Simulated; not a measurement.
**BeCl2 (SMILES [Cl][Be][Cl]) at 6 levels**

Aim: a comparison of 6 runs (B2PLYP/STO-3G, CAM-B3LYP/STO-3G, r2SCAN/STO-3G, r2SCAN0/STO-3G, RPA@PBE/STO-3G, CCSD/STO-3G) of BeCl2. 

The results are computed with an electronic-structure code.

30 further runs of the same task are left out: 2 that didn't finish, 28 set aside as unsound or not needed.

### Step 1. The structure to begin with

The species is BeCl2 (3 atoms), meant as a singlet with charge 0. SMILES: `[Cl][Be][Cl]`. The Cl3–Be1 distance was set to 2.201 Å, away from the relaxed value.

Bond lengths: Be1–Cl2 1.762 Å, Be1–Cl3 2.201 Å. Angles: Cl2–Be1–Cl3 180.0°.

### Step 2. A single-point energy at B2PLYP/STO-3G (run 1)

run.yaml

```yaml
crystal:
  periodic: [false, false, false]
  atoms:
    - {symbol: Be, position_ang: [-0.003768, -0.004853, 0.440009]}
    - {symbol: Cl, position_ang: [-0.020378, -0.025173, 2.201499]}
    - {symbol: Cl, position_ang: [0.016170, 0.020060, -1.761060]}
basis:
  gaussian:
    orbitals: STO-3G
magnetization:
  spin_polarized: false
hamiltonian:
  xc: {name: B2PLYP}
correlation:
  frozen_orbitals: {Be: 0, Cl: 5}
accuracy: high
```

Run with:

```console
$ dft run run.yaml --threads 1 --pin off --max-ram 2610MiB --events-out events.jsonl --progress --plain --runs-dir runs
```

Standard output:

```text
Warning: RAYON_NUM_THREADS=1 ignored (pool sized by the plan → 1); use --threads N
Functional definition: B2PLYP
  name "B2PLYP"
  parameter a = 0.53
  parameter c = 0.27
  exchange = (1 - a)*b88_x + a*exact_x
  correlation = (1 - c)*lyp_c + c*(mp2_os + mp2_ss)
383 factors; integrals over basis functions are off by at most 2.3e-7 eV
mean field evaluation 1: about -25160.2463 eV, gradient 1.5e1 eV
mean field evaluation 2: about -25160.3211 eV, gradient 1.6e1 eV
mean field evaluation 4: about -25161.9253 eV, gradient 6.6e-1 eV
mean field evaluation 8: about -25161.9419 eV, gradient 5.4e-3 eV
mean field evaluation 16: about -25161.9419 eV, gradient 4.0e-8 eV
mean field -25161.94192134 eV, -924.6843102324 hartree, gradient 4.9e-8 eV, S^2 0.000000; 0 other end points of the search recorded, 0 dependent functions left out
10 core orbitals not correlated: weight in the atoms' cores, before any rotation towards them, 1.000 or more for the frozen orbitals, at most 0.000 for the correlated occupied ones
reference -25161.94193997 eV, -924.6843109171 hartree; 9, 9 occupied and 4, 4 virtual orbitals, 383 factors
second order -1.49595441 eV of doubles, -0.00000000 eV of singles
Total energy: -25162.34584766 eV, -924.6991542510 hartree
```

Wall time 1.5 s (1 thread of Arm Neoverse V2, shared host); peak memory 0.097 GiB.

### Step 3. A single-point energy at CAM-B3LYP/STO-3G (run 2)

job.yaml

```yaml
crystal:
  periodic: [false, false, false]
  atoms:
    - symbol: Be
      position_ang: [-0.003768, -0.004853, 0.440009]
    - symbol: Cl
      position_ang: [-0.020378, -0.025173, 2.201499]
    - symbol: Cl
      position_ang: [0.016170, 0.020060, -1.761060]
basis:
  gaussian:
    orbitals: STO-3G
hamiltonian:
  xc: {name: CAM-B3LYP}
accuracy: high
```

Run with:

```console
$ dft run job.yaml --threads 1 --pin off --max-ram 2610MiB --events-out events.jsonl --progress --plain --runs-dir runs
```

Standard output:

```text
Warning: RAYON_NUM_THREADS=1 ignored (pool sized by the plan → 1); use --threads N
Functional definition: CAM-B3LYP
  name "CAM-B3LYP"
  parameter alpha = 0.19
  parameter beta = 0.46
  parameter omega = 0.33/bohr
  parameter ac = 0.81
  exchange = (1 - alpha - beta)*b88_x + beta*b88_x_sr(omega) + alpha*exact_x + beta*exact_x_lr(omega)
  correlation = (1 - ac)*vwn5_c + ac*lyp_c
383 factors; integrals over basis functions are off by at most 2.3e-7 eV
169 factors; integrals over basis functions are off by at most 7.8e-9 eV
mean field evaluation 1: about -25168.9283 eV, gradient 1.6e1 eV
mean field evaluation 2: about -25169.9088 eV, gradient 1.2e1 eV
mean field evaluation 4: about -25170.6140 eV, gradient 9.0e-2 eV
mean field evaluation 8: about -25170.6635 eV, gradient 9.0e-3 eV
mean field evaluation 16: about -25170.6635 eV, gradient 1.6e-8 eV
mean field -25170.66353283 eV, -925.0048235430 hartree, gradient 1.4e-8 eV, S^2 0.000000; 0 other end points of the search recorded, 0 dependent functions left out
reference -25170.66354692 eV, -925.0048240608 hartree; 19, 19 occupied and 4, 4 virtual orbitals, 383 factors
Total energy: -25170.66354692 eV, -925.0048240608 hartree
```

It took 1.3 s on 1 thread of Arm Neoverse V2, shared host; peak memory 0.095 GiB.

Runs 3 to 5 aren't shown in full; the table further down has their settings and results.

### Step 4. The energy at CCSD/STO-3G (run 6)

Changes to job.yaml since step 3:

```diff
@@ -10,6 +10,5 @@
 basis:
-  gaussian:
-    orbitals: STO-3G
-hamiltonian:
-  xc: {name: CAM-B3LYP}
+  gaussian: {orbitals: STO-3G}
+scf: {omitted_lower_state_checks: [cluster_reference, increment]}
 accuracy: high
+correlation: {method: ccsd, frozen_orbitals: {Be: 0, Cl: 5}}
```

Run with:

```console
$ dft run job.yaml --threads 1 --pin off --max-ram 2610MiB --events-out events.jsonl --progress --plain --runs-dir runs
```

Standard output (excerpt; [...] marks lines left out):

```text
Warning: RAYON_NUM_THREADS=1 ignored (pool sized by the plan → 1); use --threads N
Functional definition: HF
  name "HF"
[...]
383 factors; integrals over basis functions are off by at most 2.3e-7 eV
[...]
mean field -25135.77138390 eV, -923.7225607205 hartree, gradient 2.3e-8 eV, S^2 0.000000; 0 other end points of the search recorded, 0 dependent functions left out
10 core orbitals not correlated: weight in the atoms' cores, before any rotation towards them, 1.000 or more for the frozen orbitals, at most 0.000 for the correlated occupied ones
reference -25135.77138390 eV, -923.7225607205 hartree; 9, 9 occupied and 4, 4 virtual orbitals, 383 factors
second order -1.00251935 eV of doubles, -0.00000000 eV of singles
cycle   1  -1.10169849 eV  change   -9.9e-2 eV  update   7.1e-2
[...]
cycle  19  -1.23755030 eV  change   2.8e-10 eV  update  7.9e-10
Total energy: -25137.00893420 eV, -923.7680398553 hartree
Checks for a lower state left out: cluster_reference, increment
```

Run time: 0.22 s. Hardware: 1 thread of Arm Neoverse V2, shared host.

### Step 5. The series

```csv
run,level,frozen core orbitals,energy (Eh),wall time
1,B2PLYP/STO-3G,10,-924.699154,1.5 s
2,CAM-B3LYP/STO-3G,–,-925.004824,1.3 s
3,r2SCAN/STO-3G,–,-925.026150,2.2 s
4,r2SCAN0/STO-3G,–,-925.050642,2.6 s
5,RPA@PBE/STO-3G,10,-923.799764,1.3 s
6,CCSD/STO-3G,10,-923.768040,0.22 s
```

### Step 6. Summary of results

| quantity | value |
| --- | --- |
| run 6: total energy | -923.76804 Eh |
| run 6: correlation energy (10 core orbitals frozen) | -45.5 mEh |
| run 6: T1 diagnostic | 0.015 |

In words: Totals of different functionals can't be ranked against each other. In runs 1, 2, 3, 4, 5, 6 the basis is minimal, so the values are rough. All runs together took 9.1 s, the longest 2.6 s.
